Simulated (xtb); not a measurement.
# C2H7BrSi2 (SMILES [SiH3]/C=C/[SiH2]Br) at GFN2-xTB

Wanted: a structure relaxation of C2H7BrSi2. 

The calculation is run with xtb 6.7.1.

3 further runs of the same task are left out: 3 set aside as unsound or not needed.

## (1) The structure to begin with

C2H7BrSi2 has 12 atoms, charge 0, and is taken as a singlet. SMILES: `[SiH3]/C=C/[SiH2]Br`. The shape is that of a GFN2-xTB optimisation. This is one conformer, not always the lowest. The run starts from this shape.

Bond lengths: Si1–C2 1.885 Å, C2–C3 1.332 Å, C3–Si4 1.875 Å, Si4–Br5 2.223 Å, Si1–H6 1.463 Å, Si1–H7 1.464 Å, Si1–H8 1.465 Å, C2–H9 1.086 Å, C3–H10 1.084 Å, Si4–H11 1.457 Å, Si4–H12 1.457 Å. Some angles: Si1–C2–C3 125.2°, C2–C3–Si4 126.3°, C3–Si4–Br5 107.9°, Si1–C2–H9 116.5°, C3–C2–H9 118.3°, C2–Si1–H6 108.2°, C2–Si1–H7 108.5°, C2–Si1–H8 108.7°, C2–C3–H10 118.4°, Si4–C3–H10 115.3°.

## (2) A geometry optimisation at GFN2-xTB

File struc.xyz:

```xyz
12

Si    -1.33895000    -1.03449000     1.63346000
C     -0.51334000     0.08827000     0.36410000
C      0.55898000    -0.22854000    -0.35923000
Si     1.40855000     0.86616000    -1.62196000
Br     0.42291000     2.85806000    -1.57224000
H     -1.48574000    -0.28447000     2.88114000
H     -2.64793000    -1.43722000     1.11503000
H     -0.49352000    -2.21320000     1.83851000
H     -0.95710000     1.06918000     0.22353000
H      1.00342000    -1.20764000    -0.22145000
H      1.23959000     0.39687000    -2.99126000
H      2.80314000     1.12701000    -1.28963000
```

Run with:

```
$ xtb --opt vtight --gfn 2 --parallel 1 -- struc.xyz > run.log
```

Log:

```text
* xtb version 6.7.1
[...]
          :  # basis functions                  45          :
[...]
          :  # electrons                        30          :
[...]
          :  Hamiltonian                  GFN2-xTB          :
[...]
          :  net charge                          0          :
          :  unpaired electrons                  0          :
[...]
   *** convergence criteria satisfied after 15 iterations ***
[...]
   *** GEOMETRY OPTIMIZATION CONVERGED AFTER 84 ITERATIONS ***
[...]
   *** convergence criteria satisfied after 3 iterations ***
[...]
         ::                     SUMMARY                     ::
         :::::::::::::::::::::::::::::::::::::::::::::::::::::
         :: total energy             -15.400356255871 Eh    ::
         :: gradient norm              0.000055945200 Eh/a0 ::
         :: HOMO-LUMO gap              3.540753744921 eV    ::
         ::.................................................::
         :: SCC energy               -15.565722415816 Eh    ::
         :: -> isotropic ES            0.030936508594 Eh    ::
         :: -> anisotropic ES         -0.001303260613 Eh    ::
         :: -> anisotropic XC         -0.007549849592 Eh    ::
         :: -> dispersion             -0.009483625839 Eh    ::
         :: repulsion energy           0.165366159945 Eh    ::
         :: add. restraining           0.000000000000 Eh    ::
         :: total charge               0.000000000000 e     ::
         :::::::::::::::::::::::::::::::::::::::::::::::::::::
[...]
        15        2.0000           -0.3966166             -10.7925 (HOMO)
        16                         -0.2664963              -7.2517 (LUMO)
[...]
     #   Z          covCN         q      C6AA      α(0)
     1  14 Si       3.645     0.444    98.943    19.073
     2   6 C        2.796    -0.127    31.209     9.152
     3   6 C        2.798    -0.132    31.350     9.172
     4  14 Si       3.559     0.497    98.893    19.143
     5  35 Br       0.828    -0.240   191.481    22.310
     6   1 H        0.918    -0.096     5.422     3.642
     7   1 H        0.918    -0.096     5.422     3.642
     8   1 H        0.918    -0.104     5.706     3.736
     9   1 H        0.925     0.035     2.518     2.482
    10   1 H        0.925     0.006     2.959     2.690
    11   1 H        0.920    -0.094     5.348     3.617
    12   1 H        0.920    -0.094     5.359     3.621
[...]
     #   Z sym  total        # sym  WBO       # sym  WBO       # sym  WBO
 ---------------------------------------------------------------------------
     1  14 Si   3.639 --     2 C    0.901     8 H    0.897     6 H    0.895
                             7 H    0.895
     2   6 C    3.960 --     3 C    1.951     9 H    0.972     1 Si   0.901
     3   6 C    3.978 --     2 C    1.951    10 H    0.978     4 Si   0.916
     4  14 Si   3.821 --     5 Br   1.075     3 C    0.916    12 H    0.879
                            11 H    0.879
     5  35 Br   1.192 --     4 Si   1.075
     6   1 H    0.989 --     1 Si   0.895
     7   1 H    0.989 --     1 Si   0.895
     8   1 H    0.989 --     1 Si   0.897
     9   1 H    0.999 --     2 C    0.972
    10   1 H    1.000 --     3 C    0.978
    11   1 H    0.990 --     4 Si   0.879
[...]
molecular dipole:
                 x           y           z       tot (Debye)
 q only:        0.149      -0.732       0.346
   full:        0.968      -1.872       0.444       5.474
molecular quadrupole (traceless):
[...]
          | TOTAL ENERGY              -15.400356255871 Eh   |
          | GRADIENT NORM               0.000055945200 Eh/α |
          | HOMO-LUMO GAP               3.540753744921 eV   |
           -------------------------------------------------
[...]
```

Standard error:

```text
normal termination of xtb
```

It also wrote xtbopt.xyz:

```text
12
 energy: -15.400356255871 gnorm: 0.000055945200 xtb: 6.7.1
Si          -1.31524948290438       -1.01872311832200        1.66297640525619
C           -0.52789663459400        0.07201796675918        0.34279113271306
C            0.59554180513445       -0.20430539272292       -0.31650000130848
Si           1.40287659227443        0.86267872217240       -1.62972525620381
Br           0.17886723103147        2.70376719936043       -1.86112750115092
H           -1.41871934986374       -0.24088244483492        2.89837447578161
H           -2.64183862248767       -1.42352490682922        1.19504112195825
H           -0.46821523564968       -2.19581263571979        1.87045498727206
H           -1.04387361746080        0.99937087027341        0.11305156005890
H            1.11324967244898       -1.12978163790463       -0.08955785645041
H            1.40039436596718        0.24009480495603       -2.94749391223473
H            2.72487327610368        1.33509057281226       -1.23828515569206
```

It took 0.72 s on 1 thread of Intel Xeon at 2.70GHz, shared host.

Step by step:

```
step  energy from the first frame kept (eV)
   0                                 0.0000
   4                                -0.0002
   8                                -0.0006
  12                                -0.0008
  16                                -0.0009
  20                                -0.0010
  24                                -0.0011
  28                                -0.0012
  32                                -0.0013
  36                                -0.0013
  40                                -0.0014
  44                                -0.0014
  48                                -0.0015
  52                                -0.0015
  56                                -0.0015
  60                                -0.0016
  64                                -0.0016
  68                                -0.0016
  72                                -0.0016
  76                                -0.0016
  80                                -0.0016
  83                                -0.0017
```

After the run. Bond lengths: Si1–C2 1.885 Å, C2–C3 1.332 Å, C3–Si4 1.875 Å, Si4–Br5 2.223 Å, Si1–H6 1.464 Å, Si1–H7 1.464 Å, Si1–H8 1.465 Å, C2–H9 1.086 Å, C3–H10 1.084 Å, Si4–H11 1.457 Å, Si4–H12 1.457 Å. Some angles: Si1–C2–C3 125.4°, C2–C3–Si4 126.3°, C3–Si4–Br5 107.9°, Si1–C2–H9 116.4°, C3–C2–H9 118.3°, C2–Si1–H6 108.3°, C2–Si1–H7 108.3°, C2–Si1–H8 108.8°, C2–C3–H10 118.4°, Si4–C3–H10 115.3°.

## (3) Results

At GFN2-xTB:

| quantity | value |
| --- | --- |
| total energy at the end | -15.40036 Eh |
| dipole moment | 5.47 D |
| HOMO energy | -10.79 eV |
| LUMO energy | -7.25 eV |
| HOMO–LUMO gap | 3.54 eV |
| dispersion energy | -24.90 kJ/mol |
| mean polarisability (D4 model) | 102.3 bohr³ |

In words: At the final geometry: Bond lengths: Si1–C2 1.885 Å, C2–C3 1.332 Å, C3–Si4 1.875 Å, Si4–Br5 2.223 Å, Si1–H6 1.464 Å, Si1–H7 1.464 Å, Si1–H8 1.465 Å, C2–H9 1.086 Å, C3–H10 1.084 Å, Si4–H11 1.457 Å, Si4–H12 1.457 Å. Some angles: Si1–C2–C3 125.4°, C2–C3–Si4 126.3°, C3–Si4–Br5 107.9°, Si1–C2–H9 116.4°, C3–C2–H9 118.3°, C2–Si1–H6 108.3°, C2–Si1–H7 108.3°, C2–Si1–H8 108.8°, C2–C3–H10 118.4°, Si4–C3–H10 115.3°. The optimisation took 84 steps and changed the energy by -0.002 eV. Mulliken charges run from -0.24 on Br5 to +0.50 on Si4.
